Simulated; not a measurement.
# GaAg2: a trial structure relaxed, part 2 of 4

Aim: relax GaAg2 from this start, CaCl2 type (Pnnm, No. 58), and see where it ends.

DFT PBE, scalar-relativistic, plane waves, PAW. Earlier steps stand in the parts before.

### Step 3. Coarse relaxation

File input.yaml:

```yaml
crystal:
  lattice:
    - [5.3004615343, 0.0, 0.0]
    - [0.0, 5.4618537926, 0.0]
    - [0.0, 0.0, 3.5676183404]
  atoms:
    - { symbol: Ga, position: [0.5, 0.5, 0.5] }
    - { symbol: Ga, position: [0.0, 0.0, 0.0] }
    - { symbol: Ag, position: [0.225, 0.825, 0.5] }
    - { symbol: Ag, position: [0.725, 0.675, 0.0] }
    - { symbol: Ag, position: [0.775, 0.175, 0.5] }
    - { symbol: Ag, position: [0.275, 0.325, 0.0] }
basis:
  ecutwfc: 420
kpoints:
  mp_grid: { grid: [4, 4, 6] }
hamiltonian:
  xc: pbe
scf:
  occupations: { method: gaussian, width: 0.1 }
  lower_state_search: "off"
output:
  forces: true
  stress: true
  eigenvalues: true
relax:
  adjacent_minimum: "off"
  f_tol: 0.04
  max_steps: 70
  cell: { stress_tol: 0.4 }
```

Run with:

```sh
$ dft run input.yaml --threads 1 --pin off --max-ram 2560MiB --backend cpu --events-out ev --progress --plain --runs-dir out
```

The log of the run:

```text
Warning: RAYON_NUM_THREADS=1 ignored (pool sized by the plan → 1); use --threads N
Engine: dft, aarch64-unknown-linux-gnu
Pseudopotentials: kind: paw
Pseudopotential: Ga, paw, valence charge 13, recommended cutoff 420 eV (normal), Ga.paw
Pseudopotential: Ag, paw, valence charge 19, recommended cutoff 420 eV (normal), Ag.paw
Functional definition: PBE
  parameter kappa = 0.804
  parameter beta = 0.06672455060314922
  exchange = pbe_x(kappa = kappa, mu = beta*pi^2/3)
  correlation = pbe_c(beta = beta)
Crystal: 6 atoms, lattice volume = 103.284 Å³
Basis set: ecut = 420 eV, 1973 PW (Γ), exchange–correlation on 72×80×48 points (8 copies of the dense FFT grid, shifted against one another)
Bands: 62, of which v1, the nominal top of the filled ones, is band 51 counted from 1 (50 counted from 0)
Symmetry: 8 space group operations
Space group: Pnnm (ITA 58), of the structure as read, at distance tolerance 4.7e-5 Å
k-points: 36 of 96
Non-local potential: Ga, projectors of the file, l = 0: 2, l = 1: 2, l = 2: 3, l = 3: 1
Non-local potential: Ag, projectors of the file, l = 0: 3, l = 1: 2, l = 2: 2, l = 3: 1
PAW form: soft (Blöchl's): semilocal exchange-correlation on the pseudo side does not see the compensation charge
PAW one-centre angular grid: Ga, 590 points (default); XC on 64 Gauss nodes
PAW one-centre angular grid: Ag, 590 points (default); XC on 64 Gauss nodes
Initial density: superposition of atomic densities (neutral atoms: chi_scale 0, normalization atom), corrected by the library's trained network
Initial wavefunctions: pseudopotential atomic-orbital guess
Functional: x = pbe(κ = 0.804, μ = 0.2195149727645171), c = pbe(β = 0.06672455060314922)
SCF iter   1: F=—  HF=-37923.375028 eV  |F-HF|=—  |Δ(HF+E_count)|=         —  Δρ=2.96e-3  dr2=9.07e-3  ethr=1.77e-3  ⟨swp⟩=5.4  Hψ=7290  notcnv=0  defer=44
preconditioner: auto → Resta (q_TF=auto, 2.723 Å⁻¹)  ε∞=6.0  [insulator: Δε(μ)=0.162 eV  Ē_g=13.634 eV  σ=0.100 eV  W_gap=0.67  n_scr=38 (ndim 8)  ℏωp=30.6 eV  f_vac=0.008  D(μ)=1.37/eV (n_scr^D=4)  ε∞_Penn≈6.0]
SCF iter   2: F=—  HF=-37923.376095 eV  |F-HF|=—  |Δ(HF+E_count)|=   1.07e-3  Δρ=1.54e-3  dr2=2.60e-3  ethr=8.90e-6  ⟨swp⟩=2.0  Hψ=3527  notcnv=0  defer=58
SCF iter   3: F=—  HF=-37923.375570 eV  |F-HF|=—  |Δ(HF+E_count)|=   5.25e-4  Δρ=4.00e-4  dr2=2.65e-4  ethr=2.55e-6  ⟨swp⟩=2.0  Hψ=2932  notcnv=0  defer=58
SCF iter   4: F=—  HF=-37923.375511 eV  |F-HF|=—  |Δ(HF+E_count)|=   5.85e-5  Δρ=1.27e-4  dr2=1.80e-5  ethr=2.60e-7  ⟨swp⟩=2.0  Hψ=2925  notcnv=0  defer=58
SCF iter   5: F=—  HF=-37923.375433 eV  |F-HF|=—  |Δ(HF+E_count)|=   7.83e-5  Δρ=6.12e-5  dr2=3.70e-6  ethr=1.77e-8  ⟨swp⟩=2.0  Hψ=3349  notcnv=0  defer=58
SCF iter   6: F=—  HF=-37923.375432 eV  |F-HF|=—  |Δ(HF+E_count)|=   8.30e-7  Δρ=1.92e-5  dr2=2.67e-7  ethr=3.62e-9  ⟨swp⟩=2.0  Hψ=3318  notcnv=0  defer=58
SCF iter   7: F=-37923.375432 eV  HF=-37923.375432 eV  |F-HF|=1.47e-9  |Δ(HF+E_count)|=   1.30e-7  Δρ=8.50e-6  dr2=6.77e-8  ethr=9.80e-11  ⟨swp⟩=8.8  Hψ=9741  notcnv=0
SCF 1 converged in 7 iterations: F = -37923.375432 eV  dr2 = 6.77e-8
relax step   1: F+E_penalty+E_count = -37923.37543215 eV  Δ(F+E_penalty+E_count) = +0.000e0 eV  max|allowed force component| = 4.474e-1 eV/Å  Δτ_max = 0.0000 Å  P = +31.258 GPa  Ω = 103.284 Å³  (7 SCF iters, dr2 threshold 1.00e-7 eV, accepted)
Crystal: 6 atoms, lattice volume = 116.824 Å³
Basis set: ecut = 420 eV, 2293 PW (Γ), exchange–correlation on 72×80×48 points (8 copies of the dense FFT grid, shifted against one another)
Initial density: handed on by an earlier stage of this run
Initial wavefunctions: those handed on with the density
iter 1 solved again at ethr=2.70e-4 eV; its pass at ethr=3.10e-3 eV (dr2=2.75e-1 eV) is discarded
SCF iter   1: F=—  HF=-37925.312599 eV  |F-HF|=—  |Δ(HF+E_count)|=         —  Δρ=1.32e-2  dr2=2.77e-1  ethr=2.70e-4  ⟨swp⟩=2.2  Hψ=13278  notcnv=0
preconditioner: auto → LDOS  [metal: Δε(μ)=0.011 eV  Ē_g=12.889 eV  σ=0.100 eV  W_gap=0.06  n_scr=38 (ndim 8)  ℏωp=28.7 eV  f_vac=0.016  D(μ)=2.85/eV (n_scr^D=18)  β→1.0]
SCF iter   2: F=—  HF=-37925.279124 eV  |F-HF|=—  |Δ(HF+E_count)|=   3.35e-2  Δρ=1.42e-2  dr2=1.79e-1  ethr=2.70e-4  ⟨swp⟩=2.0  Hψ=4333  notcnv=0
SCF iter   3: F=—  HF=-37925.234803 eV  |F-HF|=—  |Δ(HF+E_count)|=   4.43e-2  Δρ=2.28e-3  dr2=7.17e-3  ethr=1.76e-4  ⟨swp⟩=2.0  Hψ=3629  notcnv=0  defer=188
SCF iter   4: F=—  HF=-37925.233409 eV  |F-HF|=—  |Δ(HF+E_count)|=   1.39e-3  Δρ=5.45e-4  dr2=3.63e-4  ethr=7.03e-6  ⟨swp⟩=2.0  Hψ=3407  notcnv=0  defer=188
SCF iter   5: F=—  HF=-37925.233143 eV  |F-HF|=—  |Δ(HF+E_count)|=   2.66e-4  Δρ=2.64e-4  dr2=3.08e-5  ethr=3.55e-7  ⟨swp⟩=2.1  Hψ=3732  notcnv=0  defer=188
SCF iter   6: F=—  HF=-37925.233142 eV  |F-HF|=—  |Δ(HF+E_count)|=   1.47e-6  Δρ=6.22e-5  dr2=3.19e-6  ethr=3.02e-8  ⟨swp⟩=2.0  Hψ=3529  notcnv=0  defer=188
SCF iter   7: F=-37925.233142 eV  HF=-37925.233142 eV  |F-HF|=1.63e-7  |Δ(HF+E_count)|=   2.25e-7  Δρ=1.65e-5  dr2=1.38e-7  ethr=5.88e-10  ⟨swp⟩=9.3  Hψ=10951  notcnv=0
SCF 2 converged in 7 iterations: F = -37925.233142 eV  dr2 = 1.38e-7
relax step   2: F+E_penalty+E_count = -37925.23314204 eV  Δ(F+E_penalty+E_count) = -1.858e0 eV  max|allowed force component| = 3.201e-1 eV/Å  Δτ_max = 0.0284 Å  P = +12.945 GPa  Ω = 116.824 Å³  energy of the carried Pulay correction = -6.607e-3 eV  (7 SCF iters, dr2 threshold 6.00e-7 eV, accepted)
Crystal: 6 atoms, lattice volume = 126.511 Å³
Basis set: ecut = 420 eV, 2473 PW (Γ), exchange–correlation on 72×80×48 points (8 copies of the dense FFT grid, shifted against one another)
iter 1 solved again at ethr=1.63e-4 eV; its pass at ethr=3.10e-3 eV (dr2=1.66e-1 eV) is discarded
SCF iter   1: F=—  HF=-37925.982510 eV  |F-HF|=—  |Δ(HF+E_count)|=         —  Δρ=1.02e-2  dr2=1.67e-1  ethr=1.63e-4  ⟨swp⟩=2.1  Hψ=13203  notcnv=0
preconditioner: auto → LDOS  [metal: Δε(μ)=0.018 eV  Ē_g=12.351 eV  σ=0.100 eV  W_gap=0.10  n_scr=38 (ndim 8)  ℏωp=27.6 eV  f_vac=0.028  D(μ)=3.92/eV (n_scr^D=30)  β→1.0]
SCF iter   2: F=—  HF=-37925.960845 eV  |F-HF|=—  |Δ(HF+E_count)|=   2.17e-2  Δρ=1.02e-2  dr2=1.08e-1  ethr=1.63e-4  ⟨swp⟩=2.0  Hψ=4321  notcnv=0
SCF iter   3: F=—  HF=-37925.932604 eV  |F-HF|=—  |Δ(HF+E_count)|=   2.82e-2  Δρ=2.02e-3  dr2=6.50e-3  ethr=1.06e-4  ⟨swp⟩=2.0  Hψ=3687  notcnv=0  defer=179
SCF iter   4: F=—  HF=-37925.931417 eV  |F-HF|=—  |Δ(HF+E_count)|=   1.19e-3  Δρ=8.07e-4  dr2=7.28e-4  ethr=6.37e-6  ⟨swp⟩=2.1  Hψ=3276  notcnv=0  defer=179
SCF iter   5: F=—  HF=-37925.931222 eV  |F-HF|=—  |Δ(HF+E_count)|=   1.96e-4  Δρ=2.68e-4  dr2=5.09e-5  ethr=7.14e-7  ⟨swp⟩=2.0  Hψ=3764  notcnv=0  defer=179
SCF iter   6: F=—  HF=-37925.931615 eV  |F-HF|=—  |Δ(HF+E_count)|=   3.94e-4  Δρ=1.37e-4  dr2=2.35e-5  ethr=4.99e-8  ⟨swp⟩=3.0  Hψ=4058  notcnv=0  defer=179
SCF iter   7: F=—  HF=-37925.931605 eV  |F-HF|=—  |Δ(HF+E_count)|=   1.06e-5  Δρ=2.42e-5  dr2=6.22e-7  ethr=2.31e-8  ⟨swp⟩=2.0  Hψ=3314  notcnv=0  defer=179
SCF iter   8: F=-37925.931605 eV  HF=-37925.931605 eV  |F-HF|=6.69e-9  |Δ(HF+E_count)|=   3.73e-7  Δρ=5.68e-6  dr2=4.28e-8  ethr=5.88e-10  ⟨swp⟩=9.9  Hψ=11093  notcnv=0
SCF 3 converged in 8 iterations: F = -37925.931605 eV  dr2 = 4.28e-8
relax step   3: F+E_penalty+E_count = -37925.93160508 eV  Δ(F+E_penalty+E_count) = -6.985e-1 eV  max|allowed force component| = 2.974e-1 eV/Å  Δτ_max = 0.0787 Å  P = +4.790 GPa  Ω = 126.511 Å³  energy of the carried Pulay correction = -1.086e-2 eV  (8 SCF iters, dr2 threshold 6.00e-7 eV, accepted)
[... from here on, the SCF cycles and remarks between the steps are left out ...]
relax step   4: F+E_penalty+E_count = -37926.39915780 eV  Δ(F+E_penalty+E_count) = -4.676e-1 eV  max|allowed force component| = 3.258e-1 eV/Å  Δτ_max = 0.1815 Å  P = +1.983 GPa  Ω = 127.137 Å³  energy of the carried Pulay correction = -1.112e-2 eV  (6 SCF iters, dr2 threshold 6.00e-7 eV, accepted)
relax step   5: F+E_penalty+E_count = -37926.73456623 eV  Δ(F+E_penalty+E_count) = -3.354e-1 eV  max|allowed force component| = 2.361e-1 eV/Å  Δτ_max = 0.1922 Å  P = -1.901 GPa  Ω = 129.924 Å³  energy of the carried Pulay correction = -1.228e-2 eV  (8 SCF iters, dr2 threshold 6.00e-7 eV, accepted)
relax step   6: F+E_penalty+E_count = -37926.96083493 eV  Δ(F+E_penalty+E_count) = -2.263e-1 eV  max|allowed force component| = 2.489e-1 eV/Å  Δτ_max = 0.1314 Å  P = -2.194 GPa  Ω = 127.339 Å³  energy of the carried Pulay correction = -1.121e-2 eV  (7 SCF iters, dr2 threshold 6.00e-7 eV, accepted)
relax step   7: F+E_penalty+E_count = -37927.22395386 eV  Δ(F+E_penalty+E_count) = -2.631e-1 eV  max|allowed force component| = 3.008e-1 eV/Å  Δτ_max = 0.1068 Å  P = -2.719 GPa  Ω = 124.328 Å³  energy of the carried Pulay correction = -9.933e-3 eV  (7 SCF iters, dr2 threshold 6.00e-7 eV, accepted)
relax step   8: F+E_penalty+E_count = -37927.49539713 eV  Δ(F+E_penalty+E_count) = -2.714e-1 eV  max|allowed force component| = 2.173e-1 eV/Å  Δτ_max = 0.1592 Å  P = -1.144 GPa  Ω = 118.751 Å³  energy of the carried Pulay correction = -7.482e-3 eV  (7 SCF iters, dr2 threshold 6.00e-7 eV, accepted)
relax step   9: F+E_penalty+E_count = -37927.56112882 eV  Δ(F+E_penalty+E_count) = -6.573e-2 eV  max|allowed force component| = 1.580e-2 eV/Å  Δτ_max = 0.1157 Å  P = +0.217 GPa  Ω = 116.403 Å³  energy of the carried Pulay correction = -6.414e-3 eV  (6 SCF iters, dr2 threshold 6.00e-7 eV, accepted)
relax step  10: F+E_penalty+E_count = -37927.65096282 eV  Δ(F+E_penalty+E_count) = -8.983e-2 eV  max|allowed force component| = 3.517e-2 eV/Å  Δτ_max = 0.0000 Å  P = +1.738 GPa  Ω = 116.403 Å³  stress off target by 2.57e0 GPa  SCF on the basis re-selected at this cell (its energy is not comparable with the rows above)  (7 SCF iters)
relax step  11: F+E_penalty+E_count = -37927.68861342 eV  Δ(F+E_penalty+E_count) = -3.765e-2 eV  max|allowed force component| = 1.344e-2 eV/Å  Δτ_max = 0.0361 Å  P = +0.211 GPa  Ω = 118.859 Å³  energy of the carried Pulay correction = -9.526e-4 eV  (5 SCF iters, dr2 threshold 6.00e-7 eV, accepted)
relax step  12: F+E_penalty+E_count = -37927.68942160 eV  Δ(F+E_penalty+E_count) = -8.082e-4 eV  max|allowed force component| = 6.924e-3 eV/Å  Δτ_max = 0.0006 Å  P = -0.007 GPa  Ω = 119.208 Å³  energy of the carried Pulay correction = -1.089e-3 eV  (5 SCF iters, dr2 threshold 4.06e-7 eV, accepted)
Basis set: ecut = 420 eV, 2337 PW (Γ), exchange–correlation on 90×60×60 points (8 copies of the dense FFT grid, shifted against one another)
iter 1 solved again at ethr=2.03e-8 eV; its pass at ethr=3.10e-3 eV (dr2=2.07e-5 eV) is discarded
SCF iter   1: F=—  HF=-37927.689003 eV  |F-HF|=—  |Δ(HF+E_count)|=         —  Δρ=3.73e-4  dr2=4.63e-6  ethr=2.03e-8  ⟨swp⟩=3.6  Hψ=13635  notcnv=0
preconditioner: auto → LDOS  [metal: Δε(μ)=0.044 eV  Ē_g=12.562 eV  σ=0.100 eV  W_gap=0.24  n_scr=36 (ndim 8)  ℏωp=28.5 eV  f_vac=0.052  D(μ)=1.30/eV (n_scr^D=4)  β→1.0]
SCF iter   2: F=—  HF=-37927.690285 eV  |F-HF|=—  |Δ(HF+E_count)|=   1.28e-3  Δρ=2.51e-5  dr2=4.08e-7  ethr=4.54e-9  ⟨swp⟩=2.0  Hψ=3493  notcnv=0
SCF iter   3: F=—  HF=-37927.690284 eV  |F-HF|=—  |Δ(HF+E_count)|=   8.98e-8  Δρ=2.24e-5  dr2=4.36e-7  ethr=4.00e-10  ⟨swp⟩=2.0  Hψ=4074  notcnv=0
SCF iter   4: F=-37927.690284 eV  HF=-37927.690284 eV  |F-HF|=1.94e-9  |Δ(HF+E_count)|=   1.52e-7  Δρ=1.58e-6  dr2=1.90e-9  ethr=3.76e-12  ⟨swp⟩=4.4  Hψ=10223  notcnv=0
SCF 13 converged in 4 iterations: F = -37927.690284 eV  dr2 = 1.90e-9
relax step  13: F+E_penalty+E_count = -37927.69028431 eV  Δ(F+E_penalty+E_count) = -8.627e-4 eV  max|allowed force component| = 6.743e-3 eV/Å  Δτ_max = 0.0000 Å  P = -0.020 GPa  Ω = 119.208 Å³  stress off target by 1.83e-1 GPa  SCF on the basis re-selected at this cell (its energy is not comparable with the rows above)  (4 SCF iters)
basis re-selected at this cell: Δ(F+E_penalty+E_count) = -8.627e-4 eV, ΔP = -0.013 GPa vs the last step (what re-selecting the basis moved, of the pressure what is left beyond the Pulay correction that the steps carried, after the strain that the cell walked since its last selection, with what the two solves' SCF thresholds leave and, on support functions, any second-order correction that the steps lacked; it is no measure of the basis error at this ecutwfc). The dense FFT grid was sized anew with the basis: this SCF ran on 45×30×30 points, the steps before it on 45×32×30, so part of this shift can come from that change (see relax.cell in the input reference). This SCF's stress stands 1.83e-1 GPa from its target on what of the cell is left free (relax.cell.stress_tol is 4.00e-1 GPa) and its largest allowed force component is 6.74e-3 eV/Å (relax.f_tol is 4.00e-2 eV/Å): within both
SCF converged after 4 iterations
Free energy (F): -37927.690284 eV
Harris-Foulkes:  -37927.690284 eV  (|F-HF|=1.94e-9)
Internal energy: -37927.683808 eV  (E = F + TS)
E sigma→0 (E₀):  -37927.687046 eV
Entropy (-TS):   -0.006476 eV (-1.079 meV/atom)
Fermi energy:    12.503486 eV
--- Per-component energies (eV) ---
  E_band       = -1321.328213
  E_kinetic    = 2337.013740
  E_local      = -14322.640737  (includes V_loc(G=0)·N_el)
  E_nonlocal   = 1164.754180
  E_hartree    = 6507.626939
  E_xc         = -876.796379
  E_vxc        = -1054.220513  (∫ρ·V_xc dr)
  E_paw        = -19581.271021  (= ΣΔE_a)
  E_vpaw       = -2461.486862  (= ΣTr[D̂ρ^β])
  E_aug_tail   = 0.000941  (compensation charges beyond the density's cutoff)
  E_ewald      = -13156.371470
  E_smearing   = -0.006476  (= −TS)
  E_closure    = 0.000000  (closes the sum)
  Σ components = -37927.690284   (vs F -37927.690284, Δ=0.00e0)
--- Forces (eV/Å), atoms counted from 1 ---
  atom   1  Ga     0.00000000     0.00000000     0.00000000
  atom   2  Ga     0.00000000    -0.00000000     0.00000000
  atom   3  Ag     0.00674272     0.00006331     0.00000000
  atom   4  Ag     0.00674272    -0.00006331     0.00000000
  atom   5  Ag    -0.00674272    -0.00006331     0.00000000
  atom   6  Ag    -0.00674272     0.00006331     0.00000000
  max |Σ_I F_I| component: 1.73e-18 eV/Å
--- Stress (GPa, compression-positive) ---
       -0.182844       0.000000       0.000000
        0.000000       0.016940       0.000000
        0.000000       0.000000       0.105411
  P = ⅓ Tr σ = -0.0202 GPa (-0.202 kbar)
--- Band table (eV; the first three rows and the last of 36) ---
  k-point 0: bands = ["-79.7322", "-79.7303", "-79.7281", "-79.7262", "-43.2270", "-43.2203", "-43.2185", "-43.2175", "-43.2156", "-43.2144", "-43.1920", "-43.1861", "-43.1855", "-43.1829", "-43.1800", "-43.1773", "-2.3734", "-2.3659", "-2.3623", "-2.3589", "-2.3495", "-2.3448", "-2.3213", "-2.3204", "-2.3197", "-2.3059", "3.6455", "5.1898", "6.6613", "6.7724", "6.7956", "6.8806", "6.9932", "7.0021", "7.1291", "7.4314", "7.8118", "7.8695", "8.0747", "8.0938", "8.4941", "8.5401", "8.5439", "8.5443", "8.5701", "9.0251", "9.0507", "9.0827", "10.5515", "11.8576", "12.5552", "15.2054", "15.8944", "16.7419", "16.7438", "16.8099", "16.8703", "17.1419", "17.3480", "17.5787", "20.2639", "22.2152"]
  k-point 1: bands = ["-79.7319", "-79.7301", "-79.7283", "-79.7265", "-43.2266", "-43.2208", "-43.2164", "-43.2150", "-43.2135", "-43.2119", "-43.1916", "-43.1879", "-43.1866", "-43.1851", "-43.1825", "-43.1798", "-2.3701", "-2.3665", "-2.3635", "-2.3574", "-2.3494", "-2.3454", "-2.3204", "-2.3192", "-2.3178", "-2.3078", "3.8404", "5.2095", "6.8328", "6.8469", "6.8531", "6.9151", "7.0800", "7.0802", "7.2199", "7.3689", "7.6330", "7.7927", "8.1021", "8.1057", "8.4281", "8.4678", "8.5094", "8.5155", "8.7501", "8.8869", "8.9667", "9.0122", "10.6336", "11.2510", "12.3469", "14.9105", "15.3846", "15.5023", "16.3093", "16.6633", "17.2008", "17.7423", "18.3318", "18.9849", "21.3061", "21.4691"]
  k-point 2: bands = ["-79.7312", "-79.7293", "-79.7291", "-79.7272", "-43.2253", "-43.2220", "-43.2106", "-43.2081", "-43.2078", "-43.2051", "-43.1941", "-43.1915", "-43.1905", "-43.1893", "-43.1874", "-43.1866", "-2.3676", "-2.3661", "-2.3631", "-2.3556", "-2.3492", "-2.3469", "-2.3196", "-2.3145", "-2.3138", "-2.3123", "4.3491", "5.1767", "6.8677", "7.0129", "7.2107", "7.2144", "7.2739", "7.2985", "7.3245", "7.4863", "7.5794", "7.5832", "8.1661", "8.1914", "8.1973", "8.2601", "8.2854", "8.3610", "8.3738", "8.4709", "8.7753", "9.1740", "10.2603", "10.9718", "13.0114", "13.3340", "13.4441", "15.8866", "15.9347", "16.7255", "18.4087", "18.4239", "18.8478", "20.7111", "20.8726", "20.9369"]
  k-point 35: bands = ["-79.7297", "-79.7297", "-79.7287", "-79.7287", "-43.2201", "-43.2201", "-43.2199", "-43.2199", "-43.2133", "-43.2133", "-43.1994", "-43.1994", "-43.1786", "-43.1786", "-43.1783", "-43.1783", "-2.3693", "-2.3693", "-2.3557", "-2.3557", "-2.3520", "-2.3520", "-2.3191", "-2.3191", "-2.3074", "-2.3074", "5.2493", "5.2493", "7.1173", "7.1173", "7.1646", "7.1646", "7.3427", "7.3427", "7.6916", "7.6916", "7.8140", "7.8140", "8.1131", "8.1131", "8.1214", "8.1214", "8.3080", "8.3080", "8.3378", "8.3378", "9.5556", "9.5556", "11.0168", "11.0168", "11.0613", "11.0613", "11.0844", "11.0844", "18.8187", "18.8187", "19.1729", "19.1729", "19.2854", "19.2854", "19.4174", "19.4174"]
--- Relaxed structure (11 steps of the walk, 11 accepted, 2 SCFs on fresh bases) ---
  F+E_penalty+E_count = -37927.69028431 eV   max|allowed force component| = 6.743e-3 eV/Å   (the final SCF, on the basis selected at the relaxed cell)
  cell:  # Å, volume = 119.2076 Å³
    - [6.270545610157045, 0.0, 0.0]
    - [0.0, 4.480444852763089, 0.0]
    - [0.0, 0.0, 4.243043939771297]
  atoms:
    - { symbol: Ga, position: [0.5, 0.5, 0.49999999999999994] }
    - { symbol: Ga, position: [-7.636482378787988e-19, 5.293451460036944e-19, 0.0] }
    - { symbol: Ag, position: [0.25853802562787853, 0.9999936096780289, 0.49999999999999994] }
    - { symbol: Ag, position: [0.7585380256278785, 0.5000063903219713, 0.0] }
    - { symbol: Ag, position: [0.7414619743721216, 6.390321971216033e-6, 0.49999999999999994] }
    - { symbol: Ag, position: [0.2414619743721215, 0.4999936096780288, 0.0] }
```

Run time: 3.8 min. Hardware: 1 thread of Arm Neoverse V2, shared host; peak memory 0.5 GiB.

Relaxation path:

```
step  energy from step 1 (eV/cell)  largest force component (eV/Å)  pressure (GPa)  volume (Å³)
   1                        0.0000                          0.4474           31.26       103.28
   2                       -1.8577                          0.3201           12.95       116.82
   3                       -2.5562                          0.2974            4.79       126.51
   4                       -3.0237                          0.3258            1.98       127.14
   5                       -3.3591                          0.2361           -1.90       129.92
   6                       -3.5854                          0.2489           -2.19       127.34
   7                       -3.8485                          0.3008           -2.72       124.33
   8                       -4.1200                          0.2173           -1.14       118.75
   9                       -4.1857                          0.0158            0.22       116.40
  10                       -4.2755                          0.0352            1.74       116.40
  11                       -4.3132                          0.0134            0.21       118.86
  12                       -4.3140                          0.0069           -0.01       119.21
  13                       -4.3149                          0.0067           -0.02       119.21
```

Step 1 is the start. Steps 10, 13 each repeat the geometry before them on a plane-wave basis chosen anew, so the energy can jump there without any move.

|  | before | after | change |
| --- | --- | --- | --- |
| a (Å) | 5.300 | 6.271 | +18.3 % |
| b (Å) | 5.462 | 4.480 | -18.0 % |
| c (Å) | 3.568 | 4.243 | +18.9 % |
| volume (Å³/atom) | 17.21 | 19.87 | +15.4 % |
| shortest distance (Å) | 2.297 | 2.670 | +16.2 % |
| space group (0.01 Å) | Pnnm | Immm | changed |

(Part 2 of 4 ends here.)
